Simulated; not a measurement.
**Cl2H4Si2: rigid torsion scan**

The task is a rigid torsion scan, for Cl2H4Si2.

Computed with the Python package of the program. Level of theory: r2SCAN/def2-SVP.

## Step 1: The structure

Bond lengths: Si1–Si2 2.236 Å, Si2–Cl3 2.023 Å, Si2–Cl4 2.097 Å, Si1–H5 1.474 Å, Si1–H6 1.527 Å, Si1–H7 1.518 Å, Si2–H8 1.444 Å. Angles: Si1–Si2–Cl3 111.3°, Si1–Si2–Cl4 111.2°, Si1–Si2–H8 114.0°, Cl3–Si2–Cl4 104.2°, Cl3–Si2–H8 107.1°, Cl4–Si2–H8 108.4°, Si2–Si1–H5 115.3°, Si2–Si1–H6 113.1°, Si2–Si1–H7 112.2°, H5–Si1–H6 106.8°, H5–Si1–H7 104.8°, H6–Si1–H7 103.7°.

The script holds or builds the structure itself.

## Step 2: Script

File run_torsion.py:

```python
'''Rigid torsion scan of Cl2H4Si2.'''

import dft as az
from ase import Atoms

atoms = Atoms(['Si', 'Si', 'Cl', 'Cl', 'H', 'H', 'H', 'H'], positions=[
    [-0.3185, 1.0995, -0.0495],
    [0.1824, -1.0784, 0.0355],
    [1.1269, -1.5484, 1.7616],
    [1.5555, -1.6013, -1.461],
    [0.8342, 2.0145, 0.0235],
    [-1.2945, 1.533, 1.042],
    [-1.0303, 1.4736, -1.3365],
    [-0.9636, -1.9496, -0.0714],
])

# relax first, so that the scan starts from a minimum
first = az.Crystal.molecule_from_ase(atoms).calculation()
first = first.basis(gaussian='def2-SVP')
first = first.functional('r2scan')
first = first.relax(force_tolerance=0.02, max_steps=80)
atoms.positions = first.run(threads=1).report['positions_ang']

start = atoms.get_dihedral(4, 0, 1, 2)
energies = {}
for turn in range(0, 360, 30):
    turned = atoms.copy()
    turned.set_dihedral(4, 0, 1, 2, start + turn, indices=[1, 2, 3, 7])
    setup = (
        az.Crystal.molecule_from_ase(turned).calculation()
        .basis(gaussian='def2-SVP')
        .functional('r2scan')
    )
    energies[round((start + turn) % 360)] = setup.run(threads=1).report['free_energy_ev']
floor = min(energies.values())
print('dihedral H4-Si0-Si1-Cl2 (deg)   E - E(min) (kcal/mol)')
for angle, e in sorted(energies.items()):
    print(f'{angle:8d} {23.060548 * (e - floor):14.3f}  ' + '#' * int(30 * (e - floor) / max(max(energies.values()) - floor, 1e-9)))
```

## Step 3: The run

Command:

```sh
python run_torsion.py
```

Output:

```text
dihedral H4-Si0-Si1-Cl2 (deg)   E - E(min) (kcal/mol)
      30          0.777  #############
      60          0.000
      90          0.825  ##############
     120          1.644  #############################
     150          0.825  ##############
     180          0.065  #
     210          0.881  ###############
     240          1.671  ##############################
     270          0.833  ##############
     300          0.065  #
     330          0.872  ###############
     360          1.643  #############################
```

It took 71 s on 1 thread of Intel Xeon Platinum 8375C at 2.90GHz (Ice Lake), shared host; peak memory 0.23 GiB.

## Step 4: Path of the relaxation of run 0

Step by step:

| step | E - E(step 1) (eV) | largest force component (eV/Å) |
| --- | --- | --- |
| 1 | 0.0000 | 1.9103 |
| 2 | -0.1681 | 0.3108 |
| 3 | -0.2007 | 0.1079 |
| 4 | -0.2026 | 0.0683 |
| 5 | -0.1987 | 0.1943 |
| 6 | -0.2043 | 0.0181 |

Step 1 is the start. Step 5 was tried and not accepted.

Before: Bond lengths: Si1–Si2 2.236 Å, Si2–Cl3 2.023 Å, Si2–Cl4 2.097 Å, Si1–H5 1.474 Å, Si1–H6 1.527 Å, Si1–H7 1.518 Å, Si2–H8 1.444 Å. Angles: Si1–Si2–Cl3 111.3°, Si1–Si2–Cl4 111.2°, Si1–Si2–H8 114.0°, Cl3–Si2–Cl4 104.2°, Cl3–Si2–H8 107.1°, Cl4–Si2–H8 108.4°, Si2–Si1–H5 115.3°, Si2–Si1–H6 113.1°, Si2–Si1–H7 112.2°, H5–Si1–H6 106.8°, H5–Si1–H7 104.8°, H6–Si1–H7 103.7°.

After: Bond lengths: Si1–Si2 2.338 Å, Si2–Cl3 2.074 Å, Si2–Cl4 2.074 Å, Si1–H5 1.492 Å, Si1–H6 1.494 Å, Si1–H7 1.494 Å, Si2–H8 1.487 Å. Angles: Si1–Si2–Cl3 108.2°, Si1–Si2–Cl4 108.1°, Si1–Si2–H8 115.7°, Cl3–Si2–Cl4 109.6°, Cl3–Si2–H8 107.6°, Cl4–Si2–H8 107.6°, Si2–Si1–H5 107.8°, Si2–Si1–H6 109.9°, Si2–Si1–H7 109.8°, H5–Si1–H6 109.9°, H5–Si1–H7 109.8°, H6–Si1–H7 109.5°.

Run 0 is this relaxation; the runs after it count from 1.

## Step 5: What each run gave

One row for each of the 12 runs:

```
run  turn (°)  energy from run 1 (eV)  SCF cycles  CPU time (s)
  1         0                  0.0000          15           3.6
  2        30                  0.0358          14           3.4
  3        60                  0.0713          14           3.4
  4        90                  0.0358          14           3.4
  5       120                  0.0028          15           3.6
  6       150                  0.0382          14           3.5
  7       180                  0.0725          14           3.5
  8       210                  0.0361          14           3.4
  9       240                  0.0028          15           3.6
 10       270                  0.0378          14           3.4
 11       300                  0.0713          14           3.1
 12       330                  0.0337          14           3.4
```

## Step 6: Outcome

| quantity | value |
| --- | --- |
| runs compared | 12 |
| range of energy | 0.072 eV |
| lowest point, turn (°) | 0 |

The lowest point lies at a turn of 0°, the highest 0.072 eV (7.0 kJ/mol) above it at 180°. The grid can miss the true lowest and highest points, and the rest of the molecule is held rigid. Run 0: After 4 moves the largest shift is 0.116 Å, of atom 3 (Cl). The scan is rigid and the energies are electronic, in a modest basis. With rigid groups the curve can differ much from the relaxed path, the start wasn't checked as a minimum of this torsion, and equivalent turns needn't return to the same energy.
